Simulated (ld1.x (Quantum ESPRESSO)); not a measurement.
**A PAW potential for S, from input to tests**

Aim: build the potential from the settings below, then test how well it stands in for the atom: other configurations, scattering, ghost states and the plane-wave cutoff that it needs.

The numbers are computed with ld1.x (Quantum ESPRESSO) 7.5 (LDA (PW92), scalar-relativistic, spin-unpolarised reference atom).

## 1. The atom and the settings

Typed settings, in words:

```
element                 : sulfur (S, Z = 16)
type                    : PAW
frozen core             : [Ne]
valence charge          : 6
reference configuration : 3s2 3p4
partial waves           : 3s (bound): rcut 1.15, rcutus 1.44 bohr; 3s channel at 2.3 Ry: rcut 1.15, rcutus 1.44 bohr; 3p (bound): rcut 1.70, rcutus 1.90 bohr; 3p channel at 0.85 Ry: rcut 1.70, rcutus 1.90 bohr; 3d channel at -0.15 Ry: rcut 1.45, rcutus 1.95 bohr; 3d channel at 2.6 Ry: rcut 1.45, rcutus 1.95 bohr
local potential         : all-electron potential smoothed inside 1.35 bohr (lloc = -1)
core correction         : Bessel-smoothed model core inside 0.70 bohr
augmentation charge     : PSQ, radius 1.30 bohr
```

The outer shells as boxes (Hund's rule for the drawing; the calculation is spin-unpolarised):

```
[Ne] core
3s [↑↓]
3p [↑↓][↑ ][↑ ]
```

The nodes and maxima of the atom's own shells, from an earlier all-electron run, set the scale for the radii.

All-electron outer shells of the reference configuration (LDA (PW92), scalar-relativistic, ld1.x):

```tsv
shell	level (eV)	outermost node (bohr)	outermost maximum (bohr)
2s	-210.79	0.13	0.39
2p	-156.51	–	0.33
3s	-17.28	0.60	1.40
3p	-7.11	0.58	1.59
```

## 2. Generating the potential

File S.in:

```
 &input
   title='S', zed=16., rel=1, dft='PW', iswitch=3,
   config='[Ne] 3s2 3p4 3d-2',
   nld=3, rlderiv=2.15, eminld=-3.0, emaxld=5.0, deld=0.02
 /
 &inputp
   pseudotype=3, lpaw=.true., tm=.true., lloc=-1, rcloc=1.35,
   nlcc=.true., new_core_ps=.true., rcore=0.70,
   which_augfun='PSQ', rmatch_augfun=1.30,
   file_pseudopw='S.UPF', file_wfcaegen='ae.wfc', file_wfcncgen='nc.wfc', file_beta='beta', file_chi='chi', file_wfcusgen='us.wfc'
 /
6
3S  1  0   2.00   0.00  1.15  1.44  0.0
3S  1  0   0.00   2.30  1.15  1.44  0.0
3P  2  1   4.00   0.00  1.70  1.90  0.0
3P  2  1   0.00   0.85  1.70  1.90  0.0
3D  3  2  -2.00  -0.15  1.45  1.95  0.0
3D  3  2  -2.00   2.60  1.45  1.95  0.0
 &test
   configts(1)='3s2 3p4'
 /
```

Command:

```bash
$ ld1.x < S.in > S.out
```

Output in S.out (without the banner and most projector matrices):

```text
     Program LD1 v.7.5
     --------------------------- All-electron run ----------------------------

     S
     scalar relativistic calculation

     atomic number is 16.00
     dft =PW   lsd =0 sic =0 latt =0  beta=0.20 tr2=1.0E-14
     Exchange-correlation= PW
                           (   1   4   0   0   0   0   0)
     mesh =1151 r(mesh) =  99.72449 a.u. xmin = -7.00 dx = 0.01250
     1 Ry =  13.60569312 eV, c = 137.03599908

     n l     nl                  e(Ry)          e(Ha)          e(eV)
     1 0     1S 1( 2.00)      -176.1903       -88.0951     -2397.1907
     2 0     2S 1( 2.00)       -15.4928        -7.7464      -210.7909
     2 1     2P 1( 6.00)       -11.5034        -5.7517      -156.5114
     3 0     3S 1( 2.00)        -1.2701        -0.6351       -17.2810
     3 1     3P 1( 4.00)        -0.5223        -0.2612        -7.1069

     final scf error:  4.7E-15 reached in  27 iterations

     Etot =    -795.663844 Ry,    -397.831922 Ha,  -10825.558097 eV

     Ekin =     798.024839 Ry,     399.012420 Ha,   10857.681070 eV
     Encl =   -1899.497764 Ry,    -949.748882 Ha,  -25843.983671 eV
     Eh   =     354.231562 Ry,     177.115781 Ha,    4819.565933 eV
     Exc  =     -48.422482 Ry,     -24.211241 Ha,    -658.821429 eV

     normalization and overlap integrals

     s(1S/1S) =  1.000000  <r> =   0.0972  <r2> =    0.0127  r(max) =   0.0633
     s(2S/2S) =  1.000000  <r> =   0.4810  <r2> =    0.2755  r(max) =   0.3877
     s(2P/2P) =  1.000000  <r> =   0.4435  <r2> =    0.2461  r(max) =   0.3254
     s(3S/3S) =  1.000000  <r> =   1.6937  <r2> =    3.3465  r(max) =   1.4048
     s(3P/3P) =  1.000000  <r> =   2.0722  <r2> =    5.1839  r(max) =   1.5919

     ------------------------ End of All-electron run ------------------------

     --------------------- Generating PAW atomic setup --------------------

      Generating local potential from pseudized AE potential:
      Matching radius rcloc =   1.3500

      Local pseudo, rcloc= 1.353 Estimated cut-off energy=    13.29 Ry

      Computing core charge for nlcc:

       r > 0.71 : true rho core
      Core charge pseudized with two Bessel functions
      Integrated core pseudo-charge :   7.01
      Wfc-us  3S rcutus= 1.422  Estimated cut-off energy=    22.04 Ry
      Wfc-us  3S rcutus= 1.422  Estimated cut-off energy=    29.23 Ry
      Wfc-us  3P rcutus= 1.920  Estimated cut-off energy=    20.86 Ry
      Wfc-us  3P rcutus= 1.920  Estimated cut-off energy=    25.63 Ry
      Wfc-us  3D rcutus= 1.969  Estimated cut-off energy=    27.20 Ry
      Wfc-us  3D rcutus= 1.969  Estimated cut-off energy=    38.40 Ry

     Required augmentation: PSQ   radius:    1.300000

     Q pseudized with Bessel functions
     Expected ecutrho=     244.9237 due to l1=  2   l2=  2

     Estimated PAW energy =  -63.472373 Ryd

     The PAW screened D coefficients
     1.77480     1.83134     0.00000     0.00000     0.00000     0.00000
     1.83134     1.91119     0.00000     0.00000     0.00000     0.00000
     0.00000     0.00000     0.56920     0.48461     0.00000     0.00000
     0.00000     0.00000     0.48461     0.42305     0.00000     0.00000
     0.00000     0.00000     0.00000     0.00000    -0.04142    -0.04676
     0.00000     0.00000     0.00000     0.00000    -0.04676     0.04585

     The PAW descreened D coefficients (US)
     1.18056     1.07273     0.00000     0.00000     0.00000     0.00000
     1.07273     0.99341     0.00000     0.00000     0.00000     0.00000
     0.00000     0.00000     0.34410     0.29033     0.00000     0.00000
     0.00000     0.00000     0.29033     0.25398     0.00000     0.00000
     0.00000     0.00000     0.00000     0.00000     0.05443     0.20662
     0.00000     0.00000     0.00000     0.00000     0.20662     0.61006

     ------------------- End of pseudopotential generation -------------------

     [... the all-electron block is printed once more ...]


     Computing logarithmic derivative in   2.16232
     Computing logarithmic derivative in   2.16232
     Computing the partial wave expansion
     R is outside the sphere for l=    0 j= 0.00
     R is outside the sphere for l=    0 j= 0.00
     R is outside the sphere for l=    1 j= 0.00
     R is outside the sphere for l=    1 j= 0.00
     R is outside the sphere for l=    2 j= 0.00
     R is outside the sphere for l=    2 j= 0.00

     ---------------------- Testing the pseudopotential ----------------------

     S
     scalar relativistic calculation

     atomic number is 16.00   valence charge is  6.00
     dft = SLA  PW   NOGX NOGC   lsd =0 sic =0 latt =0  beta=0.20 tr2=1.0E-14
     mesh =1151 r(mesh) =  99.72449 xmin = -7.00 dx = 0.01250

     n l     nl             e AE (Ry)        e PS (Ry)    De AE-PS (Ry)
     1 0     3S   1( 2.00)       -1.27013       -1.27014        0.00001
     2 1     3P   1( 4.00)       -0.52235       -0.52235        0.00000

     eps = 8.7E-15  iter =  3

     Etot =    -795.663844 Ry,    -397.831922 Ha,  -10825.558097 eV
     Etotps =   -63.472401 Ry,     -31.736200 Ha,    -863.586010 eV

     Ekin =      26.740266 Ry,      13.370133 Ha,     363.819847 eV
     Encl =     -58.637777 Ry,     -29.318889 Ha,    -797.807600 eV
     Ehrt =      16.847589 Ry,       8.423795 Ha,     229.223132 eV
     Ecxc =     -48.422479 Ry,     -24.211239 Ha,    -658.821389 eV
     (Ecc =     -18.508639 Ry,      -9.254320 Ha,    -251.822868 eV)

     ---------------------- End of pseudopotential test ----------------------
```

It took 2.2 s on 1 thread of Intel Xeon 6975P-C, shared host. (Generation and the later configuration tests together.)

Partial waves on a coarse radial grid (AE all-electron, PS pseudo):

| r (bohr) | 3p AE | 3p PS |
| --- | --- | --- |
| 0.098 | -0.1598 | 0.0096 |
| 0.195 | -0.3069 | 0.0376 |
| 0.292 | -0.3295 | 0.0821 |
| 0.390 | -0.2573 | 0.1411 |
| 0.488 | -0.1336 | 0.2108 |
| 0.585 | 0.0083 | 0.2862 |
| 0.682 | 0.1499 | 0.3640 |
| 0.780 | 0.2818 | 0.4410 |
| 0.878 | 0.3968 | 0.5126 |
| 0.975 | 0.4919 | 0.5756 |
| 1.072 | 0.5686 | 0.6285 |
| 1.170 | 0.6283 | 0.6707 |
| 1.268 | 0.6720 | 0.7014 |
| 1.365 | 0.7013 | 0.7210 |
| 1.463 | 0.7189 | 0.7311 |
| 1.560 | 0.7263 | 0.7330 |
| 1.658 | 0.7255 | 0.7285 |
| 1.755 | 0.7181 | 0.7189 |
| 1.852 | 0.7055 | 0.7055 |
| 1.950 | 0.6885 | 0.6885 |
| 2.047 | 0.6687 | 0.6687 |
| 2.145 | 0.6463 | 0.6463 |
| 2.242 | 0.6226 | 0.6226 |
| 2.340 | 0.5975 | 0.5975 |
| 2.438 | 0.5719 | 0.5719 |
| 2.535 | 0.5462 | 0.5462 |

[end of part 1 of 2]
